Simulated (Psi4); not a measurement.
# [CSO3F3]− (trifluoromethanesulfonate) at BLYP/def2-SVP

Aim: the vertical ionisation energy of [CSO3F3]− (trifluoromethanesulfonate) at BLYP/def2-SVP, from 2 runs. 

The calculation is run with Psi4 1.11.

13 further runs of the same task are left out: 10 that didn't finish, 3 set aside as unsound or not needed. Runs told in other sessions of the task aren't counted.

## 1. The molecule

[CSO3F3]− has 8 atoms, charge -1, and is taken as a singlet. As SMILES, `[O-]S(=O)(=O)C(F)(F)F`. The shape is that of a PBE0-D4/def2-TZVPD optimisation.

Bond lengths: O1–S2 1.447 Å, S2–O3 1.447 Å, S2–O4 1.447 Å, S2–C5 1.853 Å, C5–F6 1.341 Å, C5–F7 1.341 Å, C5–F8 1.341 Å. Some angles: O1–S2–O3 115.5°, O1–S2–O4 115.5°, O1–S2–C5 102.4°, O3–S2–O4 115.5°, O3–S2–C5 102.4°, O4–S2–C5 102.4°, S2–C5–F6 111.9°, S2–C5–F7 111.9°, S2–C5–F8 111.9°, F6–C5–F7 106.9°.

## 2. A single-point energy at BLYP/def2-SVP

File cf3o3s.dat:

```
memory 2200 mb

molecule geom {
  -1 1
  O     -0.452120    -1.793850     0.534600
  S      0.514500    -0.855220     0.007850
  O      1.622110    -0.542800     0.884460
  O      0.853150    -1.026290    -1.388190
  C     -0.440870     0.732840    -0.006730
  F     -0.854330     1.079580     1.221330
  F      0.292430     1.753940    -0.474640
  F     -1.534870     0.651830    -0.778680
  units angstrom
  symmetry c1
}

set basis def2-SVP
set reference rks
set puream true
set e_convergence 1e-09
set d_convergence 1e-08
set scf_type pk
set dft_radial_points 99
set dft_spherical_points 590

result = energy('blyp')
```

Launch:

```
psi4 -i cf3o3s.dat -o cf3o3s.out -n 1
```

cf3o3s.out:

```text
[...]
  Running in c1 symmetry.
[...]
  Nuclear repulsion =  555.370021778111777
[...]
  Multiplicity = 1
[...]
  Nalpha       = 37
  Nbeta        = 37
[...]
    Number of basis functions: 116
[...]
   @RKS iter   1:  -960.31113901067704    8.67800e-01   1.08516e-02 DIIS/ADIIS
[...]
   @RKS iter  12:  -960.86906360578575   -4.83169e-11   4.77285e-09 DIIS
[...]
    Orbital Energies [Eh]
    ---------------------
    Doubly Occupied:
       1A    -88.107527     2A    -24.156262     3A    -24.156164
       4A    -24.156163     5A    -18.551533     6A    -18.551440
       7A    -18.551439     8A     -9.968407     9A     -7.651772
      10A     -5.686266    11A     -5.685953    12A     -5.685953
      13A     -1.019550    14A     -0.928894    15A     -0.928893
      16A     -0.826726    17A     -0.684533    18A     -0.684530
      19A     -0.463565    20A     -0.382814    21A     -0.356321
      22A     -0.356321    23A     -0.266898    24A     -0.235500
      25A     -0.235500    26A     -0.208272    27A     -0.201846
      28A     -0.201845    29A     -0.185663    30A     -0.185663
      31A     -0.175272    32A     -0.086013    33A     -0.086012
      34A     -0.057352    35A     -0.057351    36A     -0.050799
[...]
  @RKS Final Energy:  -960.86906360578575
   => Energetics <=
    Nuclear Repulsion Energy =            555.3700217781117772
    One-Electron Energy =               -2449.3756062127408768
    Two-Electron Energy =                1021.8757089549204693
    DFT Exchange-Correlation Energy =     -88.7391881260771243
    Empirical Dispersion Energy =           0.0000000000000000
    VV10 Nonlocal Energy =                  0.0000000000000000
    Total Energy =                       -960.8690636057857546
[...]
 Multipole Moments:
 ------------------------------------------------------------------------------------
     Multipole            Electronic (a.u.)      Nuclear  (a.u.)        Total (a.u.)
 ------------------------------------------------------------------------------------
 L = 1.  Multiply by 2.5417464519 to convert [e a0] to [Debye]
 Dipole X            :         -2.8830090            2.0702788           -0.8127302
 Dipole Y            :          4.7922426           -3.4413043            1.3509383
 Dipole Z            :         -0.0439744            0.0315862           -0.0123882
 Magnitude           :                                                    1.5766161
[...]
```

Wall time 15 s (1 thread of Intel Xeon 6975P-C (Granite Rapids), shared host); peak memory 0.75 GiB.

## 3. Doublet neutral CSO3F3: energy and forces at UBLYP/def2-SVP

File input.inp:

```
memory 2200 MB

molecule {
  0 2
  O
  S 1 1.446667
  O 2 1.446669 1 115.53446
  O 2 1.446678 1 115.53454 3 139.25625
  C 2 1.853343 1 102.37941 3 -110.37145
  F 5 1.341383 2 111.91198 1 60.10958
  F 5 1.341385 6 106.92302 2 -122.87892
  F 5 1.341382 6 106.92338 7 -114.24298
  symmetry c1
  no_reorient
  no_com
}

set {
  basis def2-SVP
  reference uks
  puream true
  e_convergence 1e-09
  d_convergence 1e-08
  scf_type pk
  dft_radial_points 99
  dft_spherical_points 590
  maxiter 100
}

E, wfn = gradient('blyp', return_wfn=True)
```

Launch:

```
psi4 -n 1 input.inp input.out
```

input.out, shortened:

```text
[...]
  Running in c1 symmetry.
[...]
  Nuclear repulsion =  555.370003803737745
[...]
  Multiplicity = 2
[...]
  Nalpha       = 37
  Nbeta        = 36
[...]
    Number of basis functions: 116
[...]
   @UKS iter   1:  -960.17912586436125    9.99813e-01   1.01183e-02 ADIIS/DIIS
[...]
   @UKS iter  15:  -960.72113047549215   -2.50111e-12   4.39001e-09 DIIS
[...]
   @S^2 Observed:                7.541923484E-01
[...]
  @UKS Final Energy:  -960.72113047549215
   => Energetics <=
    Nuclear Repulsion Energy =            555.3700038037377453
    One-Electron Energy =               -2431.2006466829930105
    Two-Electron Energy =                1003.4108563740721820
    DFT Exchange-Correlation Energy =     -88.3013439703090199
    Empirical Dispersion Energy =           0.0000000000000000
    VV10 Nonlocal Energy =                  0.0000000000000000
    Total Energy =                       -960.7211304754921457
  UHF NO Occupations:
  HONO-2 :   35  A 1.9991204
  HONO-1 :   36  A 1.9991203
[...]
 Multipole Moments:
 ------------------------------------------------------------------------------------
     Multipole            Electronic (a.u.)      Nuclear  (a.u.)        Total (a.u.)
 ------------------------------------------------------------------------------------
 L = 1.  Multiply by 2.5417464519 to convert [e a0] to [Debye]
 Dipole X            :         -3.6440869            3.6774475            0.0333606
 Dipole Y            :          1.3531553           -1.3655384           -0.0123830
 Dipole Z            :          0.8531879           -0.8609970           -0.0078091
 Magnitude           :                                                    0.0364315
[...]
  -Total Gradient:
     Atom            X                  Y                   Z
    ------   -----------------  -----------------  -----------------
       1       -0.013891451419     0.005157237135     0.066844283928
       2        0.064429069385    -0.023932624648    -0.015092747956
       3       -0.013881754359     0.062544371140    -0.024151476990
       4       -0.051351077735    -0.038304065324    -0.024146011516
       5        0.032672546426    -0.012133192111    -0.007652389849
       6       -0.000555357648     0.012700984266     0.007975702960
       7       -0.008701135300     0.003204213228    -0.011779838299
       8       -0.008706800768    -0.009228480970     0.008002025338
[...]
```

Run time: 32 s. Hardware: 1 thread of Intel Xeon 6975P-C (Granite Rapids), shared host; peak memory 0.75 GiB.

## 4. Summary of results

At BLYP/def2-SVP:

| quantity | value |
| --- | --- |
| singlet [CSO3F3]−: total energy | -960.86906 Eh |
| singlet [CSO3F3]−: HOMO energy | -0.19 eV |
| singlet [CSO3F3]−: LUMO energy | 7.25 eV |
| singlet [CSO3F3]−: HOMO–LUMO gap (to an unbound level, set by the basis) | 7.44 eV |
| doublet neutral CSO3F3: total energy | -960.72113 Eh |
| doublet neutral CSO3F3: dipole moment | 0.09 D |
| doublet neutral CSO3F3: HOMO energy (highest over α and β) | -8.37 eV |
| doublet neutral CSO3F3: LUMO energy (lowest over α and β) | -7.85 eV |
| doublet neutral CSO3F3: ⟨S²⟩ | 0.754 |
| doublet neutral CSO3F3: largest force on an atom | 3.618 eV/Å |
| vertical detachment energy (to the doublet neutral) | 4.025 eV |

The vertical ionisation energy comes to 4.03 eV (388 kJ/mol). The negative HOMO energy of the first species, 0.19 eV, lies 3.83 eV below that difference.
